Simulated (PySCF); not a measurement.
# C₅H₅ClO: runs on many settings, part 2 of 2

PySCF 2.14.0. Atoms count from 0.

### Step 5. Spin-spin couplings: KT2/pcSseg-0

Job settings and geometry (Å):

```
{"job": {"kind": "j", "xc": "KT2", "basis": "pcSseg-0"}, "charge": 0, "multiplicity": 1}
C     -2.256628     0.405685    -0.168044
C     -1.388357    -0.822959    -0.097674
O     -1.802147    -1.955195    -0.101120
C      0.015486    -0.508310    -0.022867
C      1.203057    -0.314246     0.042591
C      2.598804     0.010826     0.114612
Cl     2.833407     1.801326     0.093902
H     -3.303509     0.119195    -0.222547
H     -1.985686     0.993258    -1.043227
H     -2.085178     1.021452     0.712869
H      3.135894    -0.392424    -0.745475
H      3.036056    -0.359293     1.043343
```

Method: KT2/pcSseg-0 indirect spin-spin coupling, non-relativistic, gas phase.

The program printed:

```text
coarse grid: 11240 points
cycle   1  E = -735.4000560563  dE =  9.191e-01  |g| = 8.864e-01  |ddm| = 4.026e+00
cycle   2  E = -732.6482298304  dE =  2.752e+00  |g| = 2.829e+00  |ddm| = 5.711e+00
cycle   3  E = -735.4289072150  dE = -2.781e+00  |g| = 6.614e-01  |ddm| = 5.414e+00
cycle   4  E = -735.5535529657  dE = -1.246e-01  |g| = 2.815e-01  |ddm| = 1.079e+00
cycle   5  E = -735.5475260275  dE =  6.027e-03  |g| = 3.155e-01  |ddm| = 6.315e-01
cycle   6  E = -735.5727442986  dE = -2.522e-02  |g| = 5.353e-02  |ddm| = 3.642e-01
cycle   7  E = -735.5735064624  dE = -7.622e-04  |g| = 1.037e-02  |ddm| = 6.699e-02
cycle   8  E = -735.5735394055  dE = -3.294e-05  |g| = 2.198e-03  |ddm| = 1.671e-02
cycle   9  E = -735.5735405080  dE = -1.103e-06  |g| = 7.647e-04  |ddm| = 4.290e-03
final grid: 105856 points
cycle  10  E = -735.6717584152  dE =  8.435e-05  |g| = 2.744e-02  |ddm| = 6.041e-02
cycle  11  E = -735.6706835881  dE =  1.075e-03  |g| = 7.500e-02  |ddm| = 1.362e-01
cycle  12  E = -735.6719094215  dE = -1.226e-03  |g| = 9.213e-03  |ddm| = 1.097e-01
cycle  13  E = -735.6719298841  dE = -2.046e-05  |g| = 1.775e-03  |ddm| = 1.580e-02
cycle  14  E = -735.6719305366  dE = -6.525e-07  |g| = 8.104e-04  |ddm| = 2.319e-03
cycle  15  E = -735.6719307114  dE = -1.748e-07  |g| = 2.030e-04  |ddm| = 1.237e-03
cycle  16  E = -735.6719307225  dE = -1.109e-08  |g| = 2.179e-05  |ddm| = 2.769e-04
cycle  17  E = -735.6719307226  dE = -1.135e-10  |g| = 5.259e-06  |ddm| = 3.593e-05
converged SCF energy = -735.6719307226

Indirect spin-spin couplings (Hz)
  i      j    bonds     total        FC       PSO       DSO        SD
  0 C    1 C    1     81.331    82.591    -1.515     0.255         -
  0 C    2 O    2     -6.110    -8.336     2.186     0.040         -
  0 C    3 C    2     35.799    35.660     0.112     0.027         -
  0 C    4 C    3      4.019     3.897     0.170    -0.048         -
  0 C    5 C    4      0.678     0.703     0.006    -0.031         -
  0 C    7 H    1    143.443   141.311     1.386     0.746         -
  0 C    8 H    1    137.016   134.754     1.493     0.769         -
  0 C    9 H    1    136.869   134.605     1.494     0.769         -
  0 C   10 H    5     -0.162    -0.070     0.069    -0.161         -
  0 C   11 H    5     -0.165    -0.073     0.069    -0.161         -
  1 C    2 O    1     29.453    11.092    18.481    -0.120         -
  1 C    3 C    1    138.090   140.080    -2.300     0.311         -
  1 C    4 C    2      1.644     1.249     0.473    -0.077         -
  1 C    5 C    3      3.335     3.286     0.086    -0.036         -
  1 C    7 H    2     -9.364    -9.037    -0.302    -0.025         -
  1 C    8 H    2     -9.779    -9.746    -0.074     0.041         -
  1 C    9 H    2     -9.808    -9.777    -0.074     0.042         -
  1 C   10 H    4     -2.875    -2.755     0.025    -0.145         -
  1 C   11 H    4     -2.868    -2.748     0.026    -0.145         -
  2 O    3 C    2     -0.779    -1.583     0.782     0.022         -
  2 O    4 C    3     -8.283    -6.994    -1.331     0.041         -
  2 O    5 C    4      1.645     1.833    -0.211     0.023         -
  2 O    7 H    3     -0.085    -1.034     0.921     0.027         -
  2 O    8 H    3     -4.688    -5.487     0.547     0.252         -
  2 O    9 H    3     -4.696    -5.492     0.545     0.251         -
  2 O   10 H    5     -2.260    -2.360     0.026     0.074         -
  2 O   11 H    5     -2.258    -2.358     0.025     0.074         -
  3 C    4 C    1    343.258   338.805     4.261     0.192         -
  3 C    5 C    2      3.602     4.044    -0.343    -0.099         -
  3 C    7 H    3      6.097     6.279     0.215    -0.398         -
  3 C    8 H    3     -0.683    -0.839     0.022     0.134         -
  3 C    9 H    3     -0.670    -0.827     0.022     0.135         -
  3 C   10 H    3      8.791     8.761     0.360    -0.329         -
  3 C   11 H    3      8.797     8.765     0.363    -0.330         -
  4 C    5 C    1    127.997   129.843    -2.099     0.253         -
  4 C    7 H    4      1.969     2.117     0.194    -0.342         -
  4 C    8 H    4     -0.237    -0.237     0.075    -0.075         -
  4 C    9 H    4     -0.232    -0.232     0.074    -0.074         -
  4 C   10 H    2    -15.803   -15.618    -0.135    -0.050         -
  4 C   11 H    2    -15.823   -15.638    -0.136    -0.050         -
  5 C   10 H    1    171.248   169.567     0.701     0.980         -
  5 C   11 H    1    171.284   169.603     0.700     0.980         -
  7 H    8 H    2    -13.479   -12.136     1.156    -2.498         -
  7 H    9 H    2    -13.493   -12.151     1.155    -2.496         -
  7 H   10 H    6     -0.379     0.103     0.327    -0.810         -
  7 H   11 H    6     -0.381     0.101     0.327    -0.810         -
  8 H    9 H    2    -17.136   -16.118     1.237    -2.254         -
  8 H   10 H    6     -0.363    -0.130     0.108    -0.340         -
  8 H   11 H    6     -0.198     0.234     0.260    -0.691         -
  9 H   10 H    6     -0.197     0.235     0.260    -0.691         -
  9 H   11 H    6     -0.362    -0.130     0.108    -0.340         -
 10 H   11 H    2    -16.399   -15.594     1.283    -2.089         -
```

It took 8.3 s on 1 thread of Arm Neoverse V1, shared host.

The basis is not made for couplings: without tight functions at the nuclei these values are rough.

A choice of the couplings up to four bonds, sorted by the number of bonds, with means over like pairs; isotopes 13C, 1H, 17O:

| pair | bonds | J (Hz) | Fermi contact (Hz) |
| --- | --- | --- | --- |
| C3–C4 | 1 | 343.3 | 338.8 |
| C5–H10 | 1 | 171.3 | 169.6 |
| C0–H7 | 1 | 139.1 | 136.9 |
| C1–C3 | 1 | 138.1 | 140.1 |
| C4–C5 | 1 | 128.0 | 129.8 |
| C0–C1 | 1 | 81.3 | 82.6 |
| C1–O2 | 1 | 29.5 | 11.1 |
| C0–C3 | 2 | 35.8 | 35.7 |
| H10–H11 | 2 | -16.4 | -15.6 |
| C4–H10 | 2 | -15.8 | -15.6 |
| H7–H8 | 2 | -14.7 | -13.5 |
| C1–H7 | 2 | -9.7 | -9.5 |
| C0–O2 | 2 | -6.1 | -8.3 |
| C3–C5 | 2 | 3.6 | 4.0 |
| C1–C4 | 2 | 1.6 | 1.2 |
| C3–H10 | 3 | 8.8 | 8.8 |
| O2–C4 | 3 | -8.3 | -7.0 |
| C0–C4 | 3 | 4.0 | 3.9 |
| C1–C5 | 3 | 3.3 | 3.3 |
| O2–H7 | 3 | -3.2 | -4.0 |
| C3–H7 | 3 | 1.6 | 1.5 |
| C1–H10 | 4 | -2.9 | -2.8 |
| O2–C5 | 4 | 1.6 | 1.8 |

The spin-dipole term was not solved, so all couplings lack that part.

The response was solved for the nuclei of C, H alone, so couplings that need other nuclei can be missing.

Quadrupole couplings from the field gradients of the same density:

| atom | isotope | eQq/h (MHz) | η |
| --- | --- | --- | --- |
| Cl6 | 35Cl | -81.6 | 0.04 |
| O2 | 17O | 13.7 | 0.40 |

Shifts (revPBE/def2-SVPD, unscaled) and these couplings together give the proton spectrum at 400 MHz below. Couplings to quadrupolar nuclei are left out.

1H NMR δ 4.61 (s, 2H), 2.43 (s, 3H).

### Step 6. NMR shieldings: PBE0/aug-cc-pVDZ

Same as in step 5 but for these lines:

```diff
@@ -1,2 +1,2 @@
-{"job": {"kind": "j", "xc": "KT2", "basis": "pcSseg-0"}, "charge": 0, "multiplicity": 1}
+{"job": {"kind": "nmr", "xc": "PBE0", "basis": "aug-cc-pVDZ", "pop": true, "scf": {"conv": 1e-06, "aux": "def2-universal-jkfit"}}, "charge": 0, "multiplicity": 1}
 C     -2.256628     0.405685    -0.168044
```

Method: GIAO PBE0/aug-cc-pVDZ NMR shielding, non-relativistic, gas phase.

The program printed:

```text
final grid: 105856 points
cycle   1  E = -728.3297441993  dE =  1.092e+00  |g| = 7.847e-01  |ddm| = 1.040e+01
cycle   2  E = -727.8568376839  dE =  4.729e-01  |g| = 1.692e+00  |ddm| = 4.636e+00
cycle   3  E = -728.4557330877  dE = -5.989e-01  |g| = 1.846e-01  |ddm| = 3.107e+00
cycle   4  E = -728.4637485383  dE = -8.015e-03  |g| = 6.774e-02  |ddm| = 5.488e-01
cycle   5  E = -728.4647391238  dE = -9.906e-04  |g| = 2.328e-02  |ddm| = 1.797e-01
cycle   6  E = -728.4648395255  dE = -1.004e-04  |g| = 1.148e-02  |ddm| = 6.381e-02
cycle   7  E = -728.4648722681  dE = -3.274e-05  |g| = 2.758e-03  |ddm| = 2.439e-02
cycle   8  E = -728.4648739059  dE = -1.638e-06  |g| = 7.524e-04  |ddm| = 8.640e-03
cycle   9  E = -728.4648740504  dE = -1.446e-07  |g| = 1.942e-04  |ddm| = 2.230e-03
converged SCF energy = -728.4648740504

GIAO shielding tensors (ppm)
atom      isotropic    diamagn.    paramagn.     s11        s22        s33       span
  0 C      163.585     228.223     -64.638    139.546    148.872    202.337     62.791
  1 C       15.843     213.908    -198.065    -81.007     13.078    115.458    196.465
  2 O     -290.911     417.167    -708.079   -844.309   -381.421    352.995   1197.304
  3 C      111.075     263.959    -152.884     35.708     48.975    248.542    212.835
  4 C      110.488     252.224    -141.736     48.000     49.968    233.497    185.497
  5 C      160.262     265.874    -105.612    138.251    153.913    188.622     50.371
  6 Cl     816.202    1143.636    -327.434    586.418    763.951   1098.238    511.820
  7 H       29.619      26.023       3.596     26.735     27.772     34.349      7.613
  8 H       29.305      28.511       0.795     26.380     29.758     31.777      5.397
  9 H       29.311      28.586       0.725     26.385     29.764     31.784      5.399
 10 H       27.194      27.374      -0.180     21.210     26.735     33.637     12.427
 11 H       27.200      27.576      -0.376     21.217     26.740     33.643     12.426
```

It took 24 s on 1 thread of Arm Neoverse V1, shared host; peak memory 0.82 GiB.

This run: δ C1 181.6, C4 86.9, C3 86.3, C5 37.2, H10 4.66, H7 2.45 ppm (means over like atoms).

### Step 7. Side by side: NMR shifts

Shifts (ppm) of some atoms, chosen among heavy atoms and hydrogens apart, means over like atoms, with basis size and wall time:

| run | C1 | C3 | C4 | C0 | H10 | H7 | O2 | functions | time |
| --- | --- | --- | --- | --- | --- | --- | --- | --- | --- |
| revPBE/def2-SVPD | 174.0 | 85.0 | 83.7 | 31.5 | 4.61 | 2.43 | 612.2 | 190 | 28 s |
| PBE0/aug-cc-pVDZ | 181.6 | 86.3 | 86.9 | 33.8 | 4.66 | 2.45 | 628.1 | 210 | 24 s |

### Step 8. What came out

This closing draws on all 2 parts.

| quantity | value |
| --- | --- |
| 13C shifts against TMS (revPBE/def2-SVPD) | 174.0, 85.0, 83.7, 36.0, 31.5 ppm |
| 1H shifts against TMS (revPBE/def2-SVPD, means over atoms taken as alike) | 4.61, 2.43 ppm |
| 17O shifts against H2O (revPBE/def2-SVPD) | 612.2 ppm |
| shieldings of Cl (revPBE/def2-SVPD) | Cl6 801.5 ppm |
| lowest singlet (PBE0/6-31G*) | 4.01 eV (309 nm), f = 0.000 |
| brightest single state of those computed | state 10, 7.40 eV, f = 0.523 |
| lowest triplet | 3.40 eV |
| largest coupling of the table (KT2/pcSseg-0) | 1J(C,C) C3–C4, 343.3 Hz |
| range of the shift of O2 | 612.2 to 628.1 ppm |
| property runs in this session | 5, of which 0 failed and 1 gave unsound results |

**Reading.** Single values in the summary come from the first run of each kind that ended normally (revPBE/def2-SVPD; KT2/pcSseg-0; PBE0/6-31G*), which need not be the best level. At revPBE/def2-SVPD: Shielding is most anisotropic at O2 (span 1176 ppm, paramagnetic term -658 ppm). The first singlet state (HOMO→LUMO 0.98) lies at 4.01 eV and is dark; of the 12 states computed, the strongest absorption comes from state 10 at 7.40 eV. The lowest triplet lies 0.61 eV below the lowest singlet (triplets in Tamm-Dancoff, singlets in full TDDFT). The basis of PBE0/6-31G* has no diffuse functions, so Rydberg states are missing and the high states are unreliable. Of the pairs tabulated at KT2/pcSseg-0, C3–C4 couples most strongly (343.3 Hz; Fermi contact 338.8 Hz). Among the atoms with a shift in every run: In ppm, O2 moves most: its shift spreads over 15.9 ppm, from 612.2 (revPBE/def2-SVPD) to 628.1 (PBE0/aug-cc-pVDZ). Couplings from bases without tight functions are rough.
